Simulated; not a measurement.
# AlClFHO: molecular dynamics, part 2 of 2

Aim: follow the molecule's vibrations and see whether its bonds hold. The start is relaxed first. Runs: 40 steps of 2 fs under a Langevin thermostat at 400 K; 166 steps of 0.5 fs under a Langevin thermostat at 400 K; 40 steps of 3 fs at constant energy, with velocities drawn for 400 K.

RKS r2SCAN-D4/6-31G.

### 7 More of the same log: dynamics from the start

Output, continued (excerpt; [...] marks lines left out):

```text
md step    84: t =    42.00 fs  T =   271.4 K  F+E_penalty+E_count = -23897.94767406 eV  E_kin = 0.175383 eV  (28 SCF iters)
[...]
md step   104: t =    52.00 fs  T =   223.3 K  F+E_penalty+E_count = -23897.94589293 eV  E_kin = 0.144346 eV  (21 SCF iters)
[...]
md step   124: t =    62.00 fs  T =   286.7 K  F+E_penalty+E_count = -23897.94080926 eV  E_kin = 0.185282 eV  (26 SCF iters)
[...]
md step   144: t =    72.00 fs  T =   552.7 K  F+E_penalty+E_count = -23898.02037529 eV  E_kin = 0.357220 eV  (27 SCF iters)
[...]
md step   164: t =    82.00 fs  T =   292.4 K  F+E_penalty+E_count = -23897.92284228 eV  E_kin = 0.188970 eV  (21 SCF iters)
[...]
md step   165: t =    82.50 fs  T =   309.0 K  F+E_penalty+E_count = -23897.92667660 eV  E_kin = 0.199675 eV  (21 SCF iters)
[...]
md step   166: t =    83.00 fs  T =   314.1 K  F+E_penalty+E_count = -23897.92937426 eV  E_kin = 0.202991 eV  (23 SCF iters)
Total energy: -23897.92938833 eV, -878.2327064227 hartree
Atom 0 at    -0.248174     0.213263    -0.020526 Å, force     0.262389    -0.276085    -2.319645 eV/Å
Atom 1 at    -0.472968     0.192994     1.568463 Å, force    -0.596685    -0.045312     2.542707 eV/Å
Atom 2 at    -1.022736     0.097896     2.342888 Å, force     0.244514     0.106694     0.058135 eV/Å
Atom 3 at     1.671445    -0.018461    -0.944700 Å, force     0.291804     0.087165    -0.056570 eV/Å
Atom 4 at    -1.570689     0.164111    -1.068827 Å, force    -0.202022     0.127539    -0.224627 eV/Å
Dipole moment:    -0.312849     0.089379     0.607861 e Å
```

Wall time 8.7 min (1 thread of Arm Neoverse V1, shared host); peak memory 0.11 GiB.

### 8 The trajectory

The trajectory, every 7 steps (energies from step 0):

| time (fs) | T (K) | potential energy change (meV/atom) |
| --- | --- | --- |
| 0.0 | 320 | 0.0 |
| 3.5 | 231 | 4.6 |
| 7.0 | 218 | 8.6 |
| 10.5 | 191 | 18.4 |
| 14.0 | 223 | 19.5 |
| 17.5 | 222 | 22.3 |
| 21.0 | 353 | 12.9 |
| 24.5 | 339 | 14.4 |
| 28.0 | 293 | 22.6 |
| 31.5 | 218 | 31.3 |
| 35.0 | 238 | 30.9 |
| 38.5 | 288 | 27.3 |
| 42.0 | 271 | 21.3 |
| 45.5 | 224 | 24.0 |
| 49.0 | 214 | 22.2 |
| 52.5 | 211 | 19.6 |
| 56.0 | 344 | 17.5 |
| 59.5 | 271 | 25.6 |
| 63.0 | 281 | 24.8 |
| 66.5 | 333 | 19.5 |
| 70.0 | 477 | 8.2 |
| 73.5 | 555 | 5.6 |
| 77.0 | 319 | 18.0 |
| 80.5 | 273 | 27.6 |
| 83.0 | 314 | 24.9 |

time (fs), T (K) and a bar:
```
      0.0        320 ############
      3.5        231 #####
      7.0        218 ####
     11.0        239 ######
     14.5        235 #####
     18.0        195 ##
     21.5        319 ############
     25.5        297 ##########
     29.0        355 ###############
     32.5        345 ##############
     36.0        289 ##########
     39.5        251 #######
     43.5        240 ######
     47.0        166 
     50.5        229 #####
     54.0        319 ############
     57.5        397 ##################
     61.5        321 ############
     65.0        333 #############
     68.5        385 #################
     72.0        553 ##############################
     76.0        367 ################
     79.5        299 ##########
     83.0        314 ###########
```

### 9 Positions and forces

Positions (Å) and forces (eV/Å):

```xyz
5
time_fs=10.5 T=191 dE=0.0921
Al   -0.100   -0.060   -0.046   -0.232    0.239   -1.575
O    -0.359   -0.055    1.563    0.050    0.023    3.351
H    -0.316   -0.027    2.558   -0.130   -0.089   -2.254
Cl    1.889    0.032   -0.956   -0.246   -0.070    0.116
F    -1.439    0.010   -1.123    0.558   -0.103    0.362
5
time_fs=21.0 T=353 dE=0.0645
Al   -0.117   -0.064   -0.049   -0.320    0.377    0.144
O    -0.425    0.010    1.617   -0.154   -0.180   -1.752
H    -0.100    0.075    2.493    0.366    0.049    1.147
Cl    1.880    0.023   -0.956   -0.282   -0.100    0.169
F    -1.443    0.025   -1.127    0.390   -0.146    0.292
5
time_fs=31.0 T=200 dE=0.1789
Al   -0.140   -0.041   -0.047    0.162    0.393    1.153
O    -0.488    0.085    1.642   -1.256   -0.284   -4.129
H    -0.034    0.106    2.427    1.635    0.086    3.138
Cl    1.845    0.009   -0.951   -0.100   -0.097    0.157
F    -1.418    0.043   -1.126   -0.441   -0.098   -0.318
5
time_fs=41.5 T=331 dE=0.0906
Al   -0.181   -0.004    0.000    0.351    0.204   -1.406
O    -0.520    0.124    1.619    0.422   -0.022    1.332
H    -0.048    0.158    2.463   -0.425   -0.006   -0.234
Cl    1.803    0.001   -0.936   -0.167   -0.079    0.268
F    -1.420    0.066   -1.147   -0.180   -0.098    0.040
5
time_fs=52.0 T=223 dE=0.1080
Al   -0.207    0.037    0.022    0.234    0.081   -1.843
O    -0.536    0.147    1.631    0.537   -0.002    2.583
H    -0.248    0.156    2.579   -0.610   -0.001   -1.642
Cl    1.776   -0.016   -0.959   -0.361   -0.027    0.408
F    -1.440    0.069   -1.165    0.200   -0.052    0.492
5
time_fs=62.0 T=287 dE=0.1131
Al   -0.216    0.069   -0.015   -0.303    0.151    1.826
O    -0.545    0.167    1.681    0.406   -0.141   -1.805
H    -0.609    0.156    2.638    0.083   -0.002   -0.418
Cl    1.750   -0.029   -0.963   -0.146    0.001    0.259
F    -1.479    0.090   -1.148   -0.041   -0.009    0.138
5
time_fs=72.5 T=529 dE=0.0337
Al   -0.228    0.138   -0.009   -0.291   -0.110   -0.004
O    -0.521    0.183    1.625    0.625    0.046   -1.332
H    -0.871    0.113    2.484   -0.434   -0.034    1.188
Cl    1.710   -0.023   -0.955    0.080    0.045    0.126
F    -1.526    0.131   -1.103    0.020    0.053    0.022
5
time_fs=83.0 T=314 dE=0.1246
Al   -0.248    0.213   -0.021    0.262   -0.276   -2.320
O    -0.473    0.193    1.569   -0.597   -0.045    2.543
H    -1.023    0.098    2.343    0.244    0.107    0.058
Cl    1.671   -0.018   -0.945    0.292    0.087   -0.057
F    -1.571    0.164   -1.069   -0.202    0.128   -0.225
```

On run 2: The bonding pattern survives the run.

### 10 Run 3

40 steps of 3 fs at constant energy, with velocities drawn for 400 K, from the relaxed start.

File input.yaml:

```yaml
crystal:
  periodic: [false, false, false]
  atoms:
    - { symbol: Al, position_ang: [-0.096509, -0.033297, -0.061847] }
    - { symbol: O, position_ang: [-0.309476, -0.120772, 1.576198] }
    - { symbol: H, position_ang: [-0.50824, -0.171905, 2.502788] }
    - { symbol: Cl, position_ang: [1.879103, 0.044118, -0.944205] }
    - { symbol: F, position_ang: [-1.406677, 0.000456, -1.135834] }
basis:
  gaussian: { orbitals: "6-31G" }
hamiltonian:
  xc: r2scan
  dispersion: d4
md:
  timestep: 3.0
  n_steps: 40
  ensemble: nve
  temperature: 400.0
  initial_velocities: maxwell_boltzmann
  seed: 459482
```

Run with:

```sh
> dft run input.yaml --threads 1 --pin off --max-ram 2048MiB --backend cpu --events-out ev --progress --plain --runs-dir out
```

The program printed (excerpt; [...] marks lines left out):

```text
Warning: RAYON_NUM_THREADS=1 ignored (pool sized by the plan → 1); use --threads N
[...]
[... 1 set-up line as earlier in the session ...]
[...]
517 factors; integrals over basis functions are off by at most 1.8e-4 eV
[...]
mean field -23898.03267985 eV, -878.2365023162 hartree, gradient 4.1e-5 eV, S^2 0.000000; 0 other end points of the search recorded, 0 dependent functions left out
[...]
reference -23898.03269375 eV, -878.2365028271 hartree; 24, 24 occupied and 22, 22 virtual orbitals, 517 factors
md step     0: t =     0.00 fs  T =   400.0 K  F+E_penalty+E_count = -23898.05392926 eV  E_kin = 0.155112 eV  conserved = -23897.89881726 eV  (22 SCF iters)
[...]
md step    10: t =    30.00 fs  T = 28768095.5 K  F+E_penalty+E_count = -23884.39003342 eV  E_kin = 11155.691986 eV  conserved = -12728.69804771 eV  (262 SCF iters)
[...]
md step    30: t =    90.00 fs  T = 28768055.7 K  F+E_penalty+E_count = -23884.39110847 eV  E_kin = 11155.676536 eV  conserved = -12728.71457211 eV  (230 SCF iters)
[...]
md step    39: t =   117.00 fs  T = 28767958.9 K  F+E_penalty+E_count = -23884.35298462 eV  E_kin = 11155.639002 eV  conserved = -12728.71398231 eV  (237 SCF iters)
[...]
md step    40: t =   120.00 fs  T = 28767967.5 K  F+E_penalty+E_count = -23884.35637520 eV  E_kin = 11155.642337 eV  conserved = -12728.71403858 eV  (1897 SCF iters)
Total energy: -23884.35639084 eV, -877.7339079651 hartree
Atom 0 at    -0.017284     0.241538    -0.173469 Å, force    -0.156341    -0.184009    -0.445478 eV/Å
Atom 1 at    46.796588   -39.844449   -61.434925 Å, force    -0.000021     0.000018     0.000025 eV/Å
Atom 2 at  -754.512472   626.500971  1006.271187 Å, force    -0.000000     0.000000    -0.000000 eV/Å
Atom 3 at     2.061278     0.030315    -1.059605 Å, force    -0.556967     0.029904     0.169056 eV/Å
Atom 4 at    -1.522970    -0.161311    -0.955868 Å, force     0.713330     0.154087     0.276397 eV/Å
Dipole moment:   -28.239058    23.694451    37.728197 e Å
```

Run time: 15 min. Hardware: 1 thread of Arm Neoverse V1, shared host; peak memory 0.11 GiB.

### 11 The trajectory

The trajectory, every 3 steps (energies from step 0):

| time (fs) | T (K) | potential energy change (meV/atom) | total energy change (meV/atom) |
| --- | --- | --- | --- |
| 0.0 | 400 | 0.0 | 0.00 |
| 9.0 | 3877 | 773.7 | 1043.37 |
| 18.0 | 6631 | 50.4 | 533.61 |
| 27.0 | 28769546 | 2642.7 | 2233862.53 |
| 36.0 | 28767986 | 2738.1 | 2233837.00 |
| 45.0 | 28768023 | 2735.2 | 2233836.89 |
| 54.0 | 28768047 | 2733.3 | 2233836.90 |
| 63.0 | 28768042 | 2733.6 | 2233836.87 |
| 72.0 | 28767998 | 2737.2 | 2233836.95 |
| 81.0 | 28768018 | 2735.6 | 2233836.92 |
| 90.0 | 28768056 | 2732.6 | 2233836.85 |
| 99.0 | 28768019 | 2735.5 | 2233836.92 |
| 108.0 | 28767987 | 2737.9 | 2233836.90 |
| 117.0 | 28767959 | 2740.2 | 2233836.97 |
| 120.0 | 28767967 | 2739.5 | 2233836.96 |

time (fs), T (K) and a bar:
```
      0.0        400 
      6.0       1665 
      9.0       3877 
     15.0       3412 
     21.0    7037047 #######
     27.0   28769546 ##############################
     30.0   28768096 ##############################
     36.0   28767986 ##############################
     42.0   28768004 ##############################
     48.0   28768038 ##############################
     51.0   28768046 ##############################
     57.0   28768047 ##############################
     63.0   28768042 ##############################
     69.0   28768014 ##############################
     72.0   28767998 ##############################
     78.0   28767998 ##############################
     84.0   28768040 ##############################
     90.0   28768056 ##############################
     93.0   28768045 ##############################
     99.0   28768019 ##############################
    105.0   28768000 ##############################
    111.0   28767973 ##############################
    114.0   28767961 ##############################
    120.0   28767967 ##############################
```

Bonds that form or break, judged by distance (formed within 1.15 times the sum of covalent radii and held on average over 12 fs, broken when stretched by half; pairs already stretched at the start don't count as bonds):

| time (fs) | bond | event |
| --- | --- | --- |
| 15.0 | O2–H3 | breaks |
| 27.0 | Al1–O2 | breaks |

Reading of run 3. The run blows up, reaching 28775382 K, so it describes no real motion.

### 12 Summary of results

What follows sums up all 2 parts.

| quantity | value |
| --- | --- |
| relaxation of the start | 9 moves, 0.323 eV lower |
| run 1: length | 40 steps of 2 fs |
| run 1: temperature, first and last step | 320 and 303 K |
| run 1: temperature, second half | mean 251 K, from 189 to 303 K |
| run 1: potential energy, second half | +25 meV/atom from this run's first step |
| run 1: bonds formed or broken | 0 |
| run 2: length | 166 steps of 0.5 fs |
| run 2: temperature, first and last step | 320 and 314 K |
| run 2: temperature, second half | mean 322 K, from 143 to 575 K |
| run 2: potential energy, second half | +20 meV/atom from this run's first step |
| run 2: bonds formed or broken | 0 |
| run 3: length | 40 steps of 3 fs |
| run 3: temperature, first and last step | 400 and 28767967 K |
| run 3: temperature, second half | mean 28768012 K, from 28767959 to 28768056 K |
| run 3: potential energy, second half | +2736 meV/atom from this run's first step |
| run 3: largest change of the total energy | 2233862.53 meV/atom |
| run 3: bonds formed or broken | 2 |

What this shows: Mean temperatures of the second halves: 251 K, 322 K, none that means anything (unstable run). Bonds changed in run 3 (an artefact of the unstable or too long step). 120 fs on 5 atoms is far too short and small for converged averages. The nuclei move classically, without zero-point motion, which matters most for hydrogen. The basis is very small, so the numbers are rough.
